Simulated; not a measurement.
# LuPd: the cost of one run

Method: DFT PBE, scalar-relativistic, plane waves, PAW.

### Step 1. The system as given

It takes space group Pm-3m (No. 221, cubic). The conventional cell has a = 3.415 Å, b = 3.415 Å, c = 3.415 Å, α = 90.00°, β = 90.00°, γ = 90.00°. Around Lu (site symmetry m-3m) lie 8 Pd at 2.96 Å. Pd (site symmetry m-3m) is surrounded by 8 Lu at 2.96 Å.

Structure file:

```cif
data_structure
_symmetry_space_group_name_H-M 'P 1'
_symmetry_Int_Tables_number 1
_cell_length_a 3.4150
_cell_length_b 3.4150
_cell_length_c 3.4150
_cell_angle_alpha 90.000
_cell_angle_beta 90.000
_cell_angle_gamma 90.000
_cell_volume 39.83
loop_
_atom_site_label
_atom_site_type_symbol
_atom_site_fract_x
_atom_site_fract_y
_atom_site_fract_z
_atom_site_occupancy
Lu1 Lu 0.00000 0.00000 0.00000 1
Pd1 Pd 0.50000 0.50000 0.50000 1
```

The structure comes from the Crystallography Open Database.

### Step 2. The base run

File input.yaml:

```yaml
crystal:
  lattice:
    - [3.415, 0.0, 0.0]
    - [0.0, 3.415, 0.0]
    - [0.0, 0.0, 3.415]
  atoms:
    - { symbol: Lu, position: [0.0, 0.0, 0.0] }
    - { symbol: Pd, position: [0.5, 0.5, 0.5] }
basis:
  ecutwfc: 500
  fft_grid_basis: typed
kpoints:
  mp_grid: { grid: [10, 10, 10] }
hamiltonian:
  xc: pbe
scf:
  occupations: { method: gaussian, width: 0.05 }
output:
  forces: true
  stress: true
  eigenvalues: true
  bader: true
  write_density: true
  volumetric_format: npy
  elf: true
```

Run with:

```sh
$ dft run input.yaml --threads 1 --pin off --max-ram 2560MiB --backend cpu --events-out ev --progress --plain --runs-dir out
```

Q: Estimate wall time and peak memory on 1 thread of Arm Neoverse V2, shared host.

About 12 s, with a peak of 0.35 GiB.
